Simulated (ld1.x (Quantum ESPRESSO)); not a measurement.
# Pb: generating and testing a TM potential

Aim: build the potential from the settings below, then test how well it stands in for the atom: other configurations, scattering, ghost states and the plane-wave cutoff that it needs.

Program: ld1.x (Quantum ESPRESSO) 7.5. Reference atom: PBE, scalar-relativistic, spherical and spin-unpolarised. All values are calculated.

### Step 1. The design

The settings as typed:

| Quantity | Value |
| --- | --- |
| element | lead (Pb, Z = 82) |
| type | norm-conserving Troullier–Martins (Kleinman–Bylander form) |
| frozen core | [Xe] 4f14 5d10 |
| valence charge | 4 |
| reference configuration | 6s2 6p2 |
| partial waves | 6s (bound): rc 1.50 bohr; 6p (bound): rc 2.55 bohr; 6d channel at 0.4 Ry: rc 2.00 bohr |
| local potential | all-electron potential smoothed inside 1.85 bohr (lloc = -2) |
| core correction | a·sin(br)/r model core, default radius (core density twice the valence density) |

The nodes and maxima of the atom's own shells, from an earlier all-electron run, set the scale for the radii.

All-electron outer shells of the reference configuration (PBE, scalar-relativistic, ld1.x):

```tsv
shell	level (eV)	outermost node (bohr)	outermost maximum (bohr)
5p	-85.83	0.49	0.88
5d	-21.18	0.52	1.07
6s	-12.04	1.01	1.95
6p	-3.50	1.18	2.67
```

### Step 2. The generation run

Input file Pb.in:

```
 &input
   title='Pb', zed=82., rel=1, dft='PBE', iswitch=3,
   config='[Xe] 4f14 5d10 6s2 6p2 6d-2',
   nld=3, rlderiv=2.75, eminld=-3.0, emaxld=5.0, deld=0.02
 /
 &inputp
   pseudotype=2, tm=.true., lloc=-2, rcloc=1.85,
   nlcc=.true.,
   file_pseudopw='Pb.UPF', file_wfcaegen='ae.wfc', file_wfcncgen='nc.wfc', file_beta='beta', file_chi='chi'
 /
3
6S  1  0   2.00   0.00  1.50  1.50  0.0
6P  2  1   2.00   0.00  2.55  2.55  0.0
6D  3  2  -2.00   0.40  2.00  2.00  0.0
 &test
   configts(1)='6s2 6p2'
 /
```

On the command line:

```console
ld1.x < Pb.in > Pb.out
```

Output in Pb.out (without the banner and most projector matrices):

```text
     Program LD1 v.7.5
     --------------------------- All-electron run ----------------------------

     Pb
     scalar relativistic calculation

     atomic number is 82.00
     dft =PBE   lsd =0 sic =0 latt =0  beta=0.20 tr2=1.0E-14
     Exchange-correlation= PBE
                           (   1   4   3   4   0   0   0)
     mesh =1281 r(mesh) =  98.81810 a.u. xmin = -7.00 dx = 0.01250
     1 Ry =  13.60569312 eV, c = 137.03599908

     n l     nl                  e(Ry)          e(Ha)          e(eV)
     1 0     1S 1( 2.00)     -6478.0679     -3239.0339    -88138.6038
     2 0     2S 1( 2.00)     -1158.6573      -579.3286    -15764.3356
     2 1     2P 1( 6.00)      -993.6451      -496.8225    -13519.2297
     3 0     3S 1( 2.00)      -278.1385      -139.0693     -3784.2672
     3 1     3P 1( 6.00)      -230.8358      -115.4179     -3140.6813
     4 0     4S 1( 2.00)       -62.9731       -31.4865      -856.7923
     4 1     4P 1( 6.00)       -47.4752       -23.7376      -645.9325
     3 2     3D 1(10.00)      -182.6494       -91.3247     -2485.0723
     5 0     5S 1( 2.00)       -10.5956        -5.2978      -144.1611
     5 1     5P 1( 6.00)        -6.3087        -3.1544       -85.8346
     4 2     4D 1(10.00)       -29.5533       -14.7766      -402.0927
     4 3     4F 1(14.00)        -9.7674        -4.8837      -132.8923
     5 2     5D 1(10.00)        -1.5565        -0.7782       -21.1771
     6 0     6S 1( 2.00)        -0.8849        -0.4425       -12.0398
     6 1     6P 1( 2.00)        -0.2571        -0.1285        -3.4974

     final scf error:  3.7E-15 reached in  31 iterations

     Etot =  -41763.824751 Ry,  -20881.912375 Ha, -568225.783204 eV

     Ekin =   47222.243069 Ry,   23611.121535 Ha,  642491.347777 eV
     Encl = -104292.783425 Ry,  -52146.391713 Ha,-1418975.606225 eV
     Eh   =   16079.498780 Ry,    8039.749390 Ha,  218772.725967 eV
     Exc  =    -772.783175 Ry,    -386.391587 Ha,  -10514.250723 eV

     normalization and overlap integrals

     s(1S/1S) =  1.000000  <r> =   0.0160  <r2> =    0.0004  r(max) =   0.0099
     s(2S/2S) =  1.000000  <r> =   0.0676  <r2> =    0.0054  r(max) =   0.0575
     s(2P/2P) =  1.000000  <r> =   0.0614  <r2> =    0.0046  r(max) =   0.0476
     s(3S/3S) =  1.000000  <r> =   0.1745  <r2> =    0.0348  r(max) =   0.1601
     s(3P/3P) =  1.000000  <r> =   0.1765  <r2> =    0.0361  r(max) =   0.1622
     s(4S/4S) =  1.000000  <r> =   0.3842  <r2> =    0.1665  r(max) =   0.3609
     s(4P/4P) =  1.000000  <r> =   0.4100  <r2> =    0.1909  r(max) =   0.3842
     s(3D/3D) =  1.000000  <r> =   0.1599  <r2> =    0.0299  r(max) =   0.1311
     s(5S/5S) =  1.000000  <r> =   0.8534  <r2> =    0.8160  r(max) =   0.7932
     s(5P/5P) =  1.000000  <r> =   0.9771  <r2> =    1.0769  r(max) =   0.8766
     s(4D/4D) =  1.000000  <r> =   0.4310  <r2> =    0.2143  r(max) =   0.3890
     s(4F/4F) =  1.000000  <r> =   0.4539  <r2> =    0.2467  r(max) =   0.3520
     s(5D/5D) =  1.000000  <r> =   1.3050  <r2> =    1.9863  r(max) =   1.0707
     s(6S/6S) =  1.000000  <r> =   2.3105  <r2> =    6.0709  r(max) =   1.9509
     s(6P/6P) =  1.000000  <r> =   3.3779  <r2> =   13.3649  r(max) =   2.6665

     ------------------------ End of All-electron run ------------------------

     --------------------- Generating NC pseudopotential ---------------------

      Generating local potential from pseudized AE potential:
      Matching radius rcloc =   1.8500
      Enforcing V''(0)=0 (lloc=-2)

      Local pseudo, rcloc= 1.856 Estimated cut-off energy=     9.45 Ry

      Computing core charge for nlcc:

       r > 1.90 : true rho core
       r < 1.90 : rho core = a sin(br)/r    a=   3.70  b=   1.41

      Integrated core pseudo-charge :   6.58

      Wfc   6S  rcut= 1.482  Using Troullier-Martins method

      Wfc   6P  rcut= 2.568  Using Troullier-Martins method

      Wfc   6D  rcut= 2.000  Using Troullier-Martins method

     ------------------- End of pseudopotential generation -------------------

     [... the all-electron block is printed once more ...]


     Computing logarithmic derivative in   2.75124
     Computing logarithmic derivative in   2.75124
     Computing the partial wave expansion
     R is outside the sphere for l=    0 j= 0.00
     R is outside the sphere for l=    1 j= 0.00
     R is outside the sphere for l=    2 j= 0.00

     ---------------------- Testing the pseudopotential ----------------------

     Pb
     scalar relativistic calculation

     atomic number is 82.00   valence charge is  4.00
     dft =PBE   lsd =0 sic =0 latt =0  beta=0.20 tr2=1.0E-14
     mesh =1281 r(mesh) =  98.81810 xmin = -7.00 dx = 0.01250

     n l     nl             e AE (Ry)        e PS (Ry)    De AE-PS (Ry)
     1 0     6S   1( 2.00)       -0.88491       -0.88490       -0.00001
     2 1     6P   1( 2.00)       -0.25706       -0.25706        0.00000

     eps = 5.7E-16  iter =  4

     Etot =  -41763.824751 Ry,  -20881.912375 Ha, -568225.783204 eV
     Etotps =   -13.198917 Ry,      -6.599458 Ha,    -179.580411 eV

     Ekin =       2.606983 Ry,       1.303491 Ha,      35.469811 eV
     Encl =     -13.731237 Ry,      -6.865618 Ha,    -186.822992 eV
     Ehrt =       5.122657 Ry,       2.561328 Ha,      69.697295 eV
     Ecxc =      -8.664793 Ry,      -4.332396 Ha,    -117.890510 eV
     (Ecc =      -6.081687 Ry,      -3.040844 Ha,     -82.745572 eV)
     Epseu=       1.467473 Ry,       0.733736 Ha,      19.965986 eV

     ---------------------- End of pseudopotential test ----------------------
```

It took 1.3 s on 1 thread of Neoverse-V2, shared host. This counts the later configuration tests of the new file too.

Partial waves on a coarse radial grid (AE all-electron, PS pseudo):

| r (bohr) | 6p AE | 6p PS | 6s AE | 6s PS |
| --- | --- | --- | --- | --- |
| 0.128 | -0.1123 | 0.0019 | -0.1739 | 0.1205 |
| 0.255 | 0.1139 | 0.0077 | 0.1984 | 0.2099 |
| 0.382 | 0.1258 | 0.0174 | 0.1395 | 0.2506 |
| 0.510 | -0.0565 | 0.0315 | -0.1850 | 0.2458 |
| 0.638 | -0.2073 | 0.0503 | -0.3657 | 0.2183 |
| 0.765 | -0.2588 | 0.0741 | -0.3445 | 0.1944 |
| 0.893 | -0.2256 | 0.1037 | -0.1926 | 0.1908 |
| 1.020 | -0.1411 | 0.1389 | 0.0103 | 0.2187 |
| 1.148 | -0.0322 | 0.1805 | 0.2149 | 0.2896 |
| 1.275 | 0.0803 | 0.2272 | 0.3913 | 0.4032 |
| 1.402 | 0.1863 | 0.2783 | 0.5310 | 0.5312 |
| 1.530 | 0.2811 | 0.3325 | 0.6339 | 0.6339 |
| 1.658 | 0.3620 | 0.3868 | 0.7027 | 0.7027 |
| 1.785 | 0.4281 | 0.4381 | 0.7421 | 0.7421 |
| 1.912 | 0.4809 | 0.4840 | 0.7586 | 0.7586 |
| 2.040 | 0.5222 | 0.5227 | 0.7571 | 0.7571 |
| 2.168 | 0.5528 | 0.5528 | 0.7420 | 0.7420 |
| 2.295 | 0.5742 | 0.5742 | 0.7173 | 0.7173 |
| 2.422 | 0.5877 | 0.5877 | 0.6856 | 0.6856 |
| 2.550 | 0.5948 | 0.5948 | 0.6492 | 0.6492 |
| 2.678 | 0.5963 | 0.5963 | 0.6102 | 0.6102 |
| 2.805 | 0.5933 | 0.5933 | 0.5702 | 0.5702 |
| 2.932 | 0.5865 | 0.5865 | 0.5301 | 0.5301 |
| 3.060 | 0.5767 | 0.5767 | 0.4902 | 0.4902 |
| 3.188 | 0.5643 | 0.5643 | 0.4517 | 0.4517 |
| 3.315 | 0.5502 | 0.5502 | 0.4150 | 0.4150 |

(Part 1 of 2 ends here.)
